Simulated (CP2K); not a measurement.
# C2H2AlF (SMILES [F][Al]1[CH]=[CH]1) at MNDO, part 2 of 2

CP2K 2026.2. Earlier steps stand in the parts before.

**3. The doublet cation**

Input file molecule.pdb:

```
HETATM    1 F    MOL A   1      -1.816  -1.830   1.264  1.00  0.00           F
HETATM    2 Al   MOL A   1      -0.772  -0.776   0.537  1.00  0.00          AL
HETATM    3 C    MOL A   1       0.900  -0.021  -0.028  1.00  0.00           C
HETATM    4 C    MOL A   1      -0.179   0.744  -0.472  1.00  0.00           C
HETATM    5 H    MOL A   1       1.939   0.231  -0.237  1.00  0.00           H
HETATM    6 H    MOL A   1      -0.073   1.653  -1.064  1.00  0.00           H
END
```

Input file gas.inp:

```
&GLOBAL
  PROJECT gas
  RUN_TYPE ENERGY
  PRINT_LEVEL MEDIUM
&END GLOBAL
&FORCE_EVAL
  METHOD QS
  &DFT
    CHARGE 1
    MULTIPLICITY 2
    UKS T
    ! Quickstep
    &QS
      METHOD MNDO
      EPS_DEFAULT 1.0E-10
      &SE
        &COULOMB
          CUTOFF [angstrom] 50
          RC_RANGE [angstrom] 0
        &END COULOMB
        &EXCHANGE
          CUTOFF [angstrom] 50
          RC_RANGE [angstrom] 0
        &END EXCHANGE
      &END SE
    &END QS
    &POISSON
      PERIODIC NONE
      POISSON_SOLVER ANALYTIC
    &END POISSON
    ! self-consistent field
    &SCF
      SCF_GUESS ATOMIC
      EPS_SCF 1.0E-07
      MAX_SCF 50
      &OT
        MINIMIZER CG
        PRECONDITIONER FULL_SINGLE_INVERSE
      &END OT
      &OUTER_SCF
        EPS_SCF 1.0E-07
        MAX_SCF 5
      &END OUTER_SCF
    &END SCF
    ! extra output
    &PRINT
      &MOMENTS
        PERIODIC F
        REFERENCE COM
        MAX_MOMENT 1
      &END MOMENTS
      &MO_CUBES
        NLUMO 3
        NHOMO -1
        WRITE_CUBE F
      &END MO_CUBES
      &HIRSHFELD OFF
      &END HIRSHFELD
    &END PRINT
  &END DFT
  &SUBSYS
    &CELL
      ABC 15.8 15.5 14.3
      PERIODIC NONE
    &END CELL
    &TOPOLOGY
      COORD_FILE_NAME molecule.pdb
      COORD_FILE_FORMAT PDB
      CONN_FILE_FORMAT OFF
      &CENTER_COORDINATES
      &END CENTER_COORDINATES
    &END TOPOLOGY
  &END SUBSYS
&END FORCE_EVAL
```

The run is started by

```sh
$ OMP_NUM_THREADS=1 cp2k.psmp -i gas.inp -o gas.out
```

The program printed:

```text
CP2K| version string:                                       CP2K version 2026.2
 CP2K| Input file name                                                   gas.inp

 GLOBAL| Basis set file name                                           BASIS_SET
 GLOBAL| Potential file name                                           POTENTIAL
 GLOBAL| Coordinate file name                                       molecule.pdb
 GLOBAL| Method name                                                        CP2K
 GLOBAL| Project name                                                        gas
 GLOBAL| Run type                                                         ENERGY
 GLOBAL| FFT library                                                       FFTW3
 GLOBAL| Diagonalization library                                       ScaLAPACK
 GLOBAL| Global print level                                               MEDIUM
 GLOBAL| Total number of message passing processes                             1
 GLOBAL| Number of threads for this process                                    1
 GLOBAL| CPU model name                                                  UNKNOWN

 CELL| Volume [angstrom^3]:                                          3502.070000
 CELL| Vector a [angstrom]:      15.800     0.000     0.000   |a| =    15.800000
 CELL| Vector b [angstrom]:       0.000    15.500     0.000   |b| =    15.500000
 CELL| Vector c [angstrom]:       0.000     0.000    14.300   |c| =    14.300000
 CELL| Angle (b,c), alpha [degree]:                                    90.000000
 CELL| Angle (a,c), beta  [degree]:                                    90.000000
 CELL| Angle (a,b), gamma [degree]:                                    90.000000
 CELL| Numerically orthorhombic:                                             YES
 CELL| Periodicity                                                          NONE

                                   2008 - 2015

 SEMIEMPIRICAL|                             Coulomb Integral cutoff/taper values
 SEMIEMPIRICAL| Cutoff [a.u.]                                             94.486
 SEMIEMPIRICAL| Taper  [a.u.]                                             94.486
 SEMIEMPIRICAL| Range  [a.u.]                                              0.000

 SEMIEMPIRICAL|                            Exchange Integral cutoff/taper values
 SEMIEMPIRICAL| Cutoff [a.u.]                                             94.486
 SEMIEMPIRICAL| Taper  [a.u.]                                             94.486
 SEMIEMPIRICAL| Range  [a.u.]                                              0.000

 ATOMIC KIND INFORMATION

  1. Atomic kind: F                                     Number of atoms:       1

     Orbital Basis Set                                           Fluorine_STO-6G

       Number of orbital shell sets:                                           2
       Number of orbital shells:                                               2
       Number of primitive Cartesian functions:                               12
       Number of Cartesian basis functions:                                    4
       Number of spherical basis functions:                                    4
       Norm type:                                                              2

     AE Potential information for                                       Fluorine
       Gaussian exponent of the core charge distribution:               3.858025
       Electronic configuration (s p d ...):                       2   5   0   0

  2. Atomic kind: AL                                    Number of atoms:       1

     Orbital Basis Set                                          Aluminium_STO-6G

       Number of orbital shell sets:                                           2
       Number of orbital shells:                                               2
       Number of primitive Cartesian functions:                               12
       Number of Cartesian basis functions:                                    4
       Number of spherical basis functions:                                    4
       Norm type:                                                              2

     AE Potential information for                                      Aluminium
       Gaussian exponent of the core charge distribution:               1.436369
       Electronic configuration (s p d ...):                       2   1   0   0

  3. Atomic kind: C                                     Number of atoms:       2

     Orbital Basis Set                                             Carbon_STO-6G

       Number of orbital shell sets:                                           2
       Number of orbital shells:                                               2
       Number of primitive Cartesian functions:                               12
       Number of Cartesian basis functions:                                    4
       Number of spherical basis functions:                                    4
       Norm type:                                                              2

     AE Potential information for                                         Carbon
       Gaussian exponent of the core charge distribution:               3.373250
       Electronic configuration (s p d ...):                       2   2   0   0

  4. Atomic kind: H                                     Number of atoms:       2

     Orbital Basis Set                                           Hydrogen_STO-6G

       Number of orbital shell sets:                                           1
       Number of orbital shells:                                               1
       Number of primitive Cartesian functions:                                6
       Number of Cartesian basis functions:                                    1
       Number of spherical basis functions:                                    1
       Norm type:                                                              2

     AE Potential information for                                       Hydrogen
       Gaussian exponent of the core charge distribution:              12.500000
       Electronic configuration (s p d ...):                       1   0   0   0

 MOLECULE KIND INFORMATION

 All atoms are their own molecule, skipping detailed information

 TOTAL NUMBERS AND MAXIMUM NUMBERS

  Total number of            - Atomic kinds:                                   4
                             - Atoms:                                          6
                             - Shell sets:                                    10
                             - Shells:                                        10
                             - Primitive Cartesian functions:                 60
                             - Cartesian basis functions:                     18
                             - Spherical basis functions:                     18

  Maximum angular momentum of the orbital basis functions:                     1

 MODULE QUICKSTEP: ATOMIC COORDINATES IN ANGSTROM

   Atom Kind Element         X             Y             Z       Z(eff)     Mass
      1    1 F     9      6.022500      6.008500      8.314000   7.0000  18.9984
      2    2 AL   13      7.066500      7.062500      7.587000   3.0000  26.9815
      3    3 C     6      8.738500      7.817500      7.022000   4.0000  12.0107
      4    3 C     6      7.659500      8.582500      6.578000   4.0000  12.0107
      5    4 H     1      9.777500      8.069500      6.813000   1.0000   1.0079
      6    4 H     1      7.765500      9.491500      5.986000   1.0000   1.0079

 SCF PARAMETERS         Density guess:                                    ATOMIC
                        --------------------------------------------------------
                        max_scf:                                              50
                        max_scf_history:                                       0
                        max_diis:                                              4
                        --------------------------------------------------------
                        eps_scf:                                        1.00E-07
                        eps_scf_history:                                0.00E+00
                        eps_diis:                                       0.00E+00
                        eps_eigval:                                     1.00E-05
                        --------------------------------------------------------
                        level_shift [a.u.]:                             0.000000
                        --------------------------------------------------------
                        Outer loop SCF in use
                        No variables optimised in outer loop
                        eps_scf                                         1.00E-07
                        max_scf                                                5
                        No outer loop optimization
                        step_size                                       5.00E-01

 PW_GRID| Information for grid number                                          1
 PW_GRID| Cutoff [a.u.]                                                      1.0
 PW_GRID| spherical cutoff:                                                   NO
 PW_GRID|   Bounds   1             -7       7                Points:          15
 PW_GRID|   Bounds   2             -7       7                Points:          15
 PW_GRID|   Bounds   3             -7       7                Points:          15
 PW_GRID| Volume element (a.u.^3)   7.002         Volume (a.u.^3)     23633.1401
 PW_GRID| Grid span                                                    FULLSPACE

 POISSON| Solver                                                        ANALYTIC
 POISSON| Periodicity                                                       NONE

 Extrapolation method: initial_guess

 Spin 1

 Number of electrons:                                                         10
 Number of occupied orbitals:                                                 10
 Number of molecular orbitals:                                                10

 Spin 2

 Number of electrons:                                                          9
 Number of occupied orbitals:                                                  9
 Number of molecular orbitals:                                                 9

 Number of orbital functions:                                                 18
 Number of independent orbital functions:                                     18

 SCF WAVEFUNCTION OPTIMIZATION

  ----------------------------------- OT ---------------------------------------
  Minimizer      : CG                  : conjugate gradient
  Preconditioner : FULL_SINGLE_INVERSE : inversion of
                                         H + eS - 2*(Sc)(c^T*H*c+const)(Sc)^T
  Precond_solver : DEFAULT
  Line search    : 2PNT                : 2 energies, one gradient
  stepsize       :    0.08000000                  energy_gap     :    0.08000000
  eps_taylor     :   0.10000E-15                  max_taylor     :             4
  ----------------------------------- OT ---------------------------------------

  Step     Update method      Time    Convergence         Total energy    Change
  ------------------------------------------------------------------------------
     1 OT CG       0.80E-01    0.0     0.26289477       -24.8641478344 -2.49E+01
     - OT LS       0.16E+00    0.0                      -26.2705652749
     2 OT CG       0.16E+00    0.0     0.14935027       -26.4916046508 -1.63E+00
     - OT LS       0.45E+00    0.0                      -27.2506796388
     3 OT CG       0.45E+00    0.0     0.14207197       -27.5677631950 -1.08E+00
     - OT LS       0.23E+00    0.0                      -27.5888529531
[... 91 lines of this table left out ...]
     - OT LS       0.40E+00    0.0                      -29.4618104809
    50 OT CG       0.40E+00    0.0     0.00022413       -29.4618106555 -5.19E-06

  Leaving inner SCF loop after reaching    50 steps.

  Core-core repulsion energy [eV]:                            855.38118072391524
  Core Hamiltonian energy [eV]:                             -1317.41936685056885
  Two-electron integral energy [eV]:                         -679.31690545820732
  Electronic energy [eV]:                                   -1657.07781957967245

  Total energy [eV]:                                         -801.69663885575721

  Atomic reference energy [eV]:                               809.58747236988586
  Heat of formation [kcal/mol]:                               181.96695810332542

  outer SCF iter =    1 RMS gradient =   0.22E-03 energy =        -29.4618106555

  ----------------------------------- OT ---------------------------------------
  Minimizer      : CG                  : conjugate gradient
  Preconditioner : FULL_SINGLE_INVERSE : inversion of
                                         H + eS - 2*(Sc)(c^T*H*c+const)(Sc)^T
  Precond_solver : DEFAULT
  Line search    : 2PNT                : 2 energies, one gradient
  stepsize       :    0.08000000                  energy_gap     :    0.08000000
  eps_taylor     :   0.10000E-15                  max_taylor     :             4
  ----------------------------------- OT ---------------------------------------

  Step     Update method      Time    Convergence         Total energy    Change
  ------------------------------------------------------------------------------
     1 OT CG       0.80E-01    0.0     0.00029599       -29.4618153359 -4.68E-06
     - OT LS       0.32E+00    0.0                      -29.4618175374
     2 OT CG       0.32E+00    0.0     0.00018202       -29.4618217966 -6.46E-06
     - OT LS       0.74E+00    0.0                      -29.4618247166
     3 OT CG       0.74E+00    0.0     0.00019564       -29.4618260978 -4.30E-06
     - OT LS       0.39E+00    0.0                      -29.4618267021
[... 75 lines of this table left out ...]
     - OT LS       0.53E+00    0.0                      -29.4618401912
    42 OT CG       0.53E+00    0.0     0.00000008       -29.4618401912 -1.37E-12

  *** SCF run converged in    42 steps ***

  Core-core repulsion energy [eV]:                            855.38118072391524
  Core Hamiltonian energy [eV]:                             -1317.35458013586276
  Two-electron integral energy [eV]:                         -679.44808630533078
  Electronic energy [eV]:                                   -1657.07862328852821

  Total energy [eV]:                                         -801.69744256461286

  Atomic reference energy [eV]:                               809.58747236988586
  Heat of formation [kcal/mol]:                               181.94842413534798

  outer SCF iter =    2 RMS gradient =   0.79E-07 energy =        -29.4618401912
  outer SCF loop converged in   2 iterations or  182 steps

 POPULATION ANALYSIS

 # Atom  Element  Kind  Atomic population (alpha,beta)   Net charge  Spin moment
      1     F        1           3.700911     3.677605    -0.378516     0.023306
      2     AL       2           0.798137     0.843508     1.358355    -0.045370
      3     C        3           2.477032     1.719010    -0.196043     0.758022
      4     C        3           2.144518     2.039147    -0.183665     0.105370
      5     H        4           0.432166     0.368182     0.199652     0.063984
      6     H        4           0.447236     0.352548     0.200216     0.094687
 # Total charge and spin        10.000000     9.000000     1.000000

 SE_DIPOLE| Dipole type                                             non-periodic
 SE_DIPOLE| Moment [a.u.]          -0.91934582      -0.88254188       0.60892288
 SE_DIPOLE| Moment [Debye]         -2.33674378      -2.24319750       1.54772744
 SE_DIPOLE| Derivative [a.u.]       0.00000000       0.00000000       0.00000000

 *** WARNING in qs_scf_post_se.F:140 :: Printing of MO cube files not ***
 *** implemented for Semi-Empirical method.                           ***

 ENERGY| Total FORCE_EVAL ( QS ) energy [hartree]            -29.461840191249674

 MEMORY| Estimated peak process memory [MiB]                                 139

 -------------------------------------------------------------------------------
 ----                             MULTIGRID INFO                            ----
 -------------------------------------------------------------------------------
 total grid count     :          1806              cutoff [a.u.]            1.00

 -------------------------------------------------------------------------------
 -                                                                             -
 -                                T I M I N G                                  -
 -                                                                             -
 -------------------------------------------------------------------------------
 SUBROUTINE                       CALLS  ASD         SELF TIME        TOTAL TIME
                                MAXIMUM       AVERAGE  MAXIMUM  AVERAGE  MAXIMUM
 CP2K                                 1  1.0    0.002    0.002    1.258    1.258
 qs_energies                          1  2.0    0.000    0.000    1.251    1.251
 scf_env_do_scf                       1  3.0    0.000    0.000    1.249    1.249
 scf_env_do_scf_inner_loop          182  4.0    0.007    0.007    1.234    1.234
 qs_scf_new_mos                     182  5.0    0.001    0.001    1.117    1.117
 qs_scf_loop_do_ot                  182  6.0    0.001    0.001    1.116    1.116
 ot_scf_mini                        182  7.0    0.002    0.002    1.038    1.038
 dbcsr_multiply_generic            4833 10.0    0.062    0.062    0.961    0.961
 ot_mini                            182  8.0    0.001    0.001    0.546    0.546
 qs_ot_get_derivative               184  9.0    0.001    0.001    0.490    0.490
 make_m2s                          9666 11.0    0.030    0.030    0.412    0.412
 qs_ot_get_p                        368  8.0    0.001    0.001    0.341    0.341
 multiply_cannon                   4833 11.0    0.159    0.159    0.258    0.258
 make_images                       9666 12.0    0.079    0.079    0.219    0.219
 qs_ot_get_derivative_diag           98 10.0    0.001    0.001    0.204    0.204
 -------------------------------------------------------------------------------

 -------------------------------------------------------------------------------
```

Run time: 1.5 s. Hardware: 1 thread of Arm Neoverse V2, shared host.

**4. What came out**

This closing draws on all 2 parts.

At MNDO:

| quantity | value |
| --- | --- |
| singlet C2H2AlF: total energy | -29.78019 Eh |
| singlet C2H2AlF: dipole moment | 0.10 D |
| singlet C2H2AlF: HOMO energy | -9.12 eV |
| singlet C2H2AlF: LUMO energy | 0.34 eV |
| singlet C2H2AlF: HOMO–LUMO gap | 9.45 eV |
| singlet C2H2AlF: heat of formation | -17.8 kcal/mol |
| doublet cation: total energy | -29.46184 Eh |
| doublet cation: heat of formation | 181.9 kcal/mol |
| vertical ionisation energy (to the doublet cation) | 8.663 eV |

**Reading.** The vertical ionisation energy comes to 8.66 eV (200 kcal/mol).
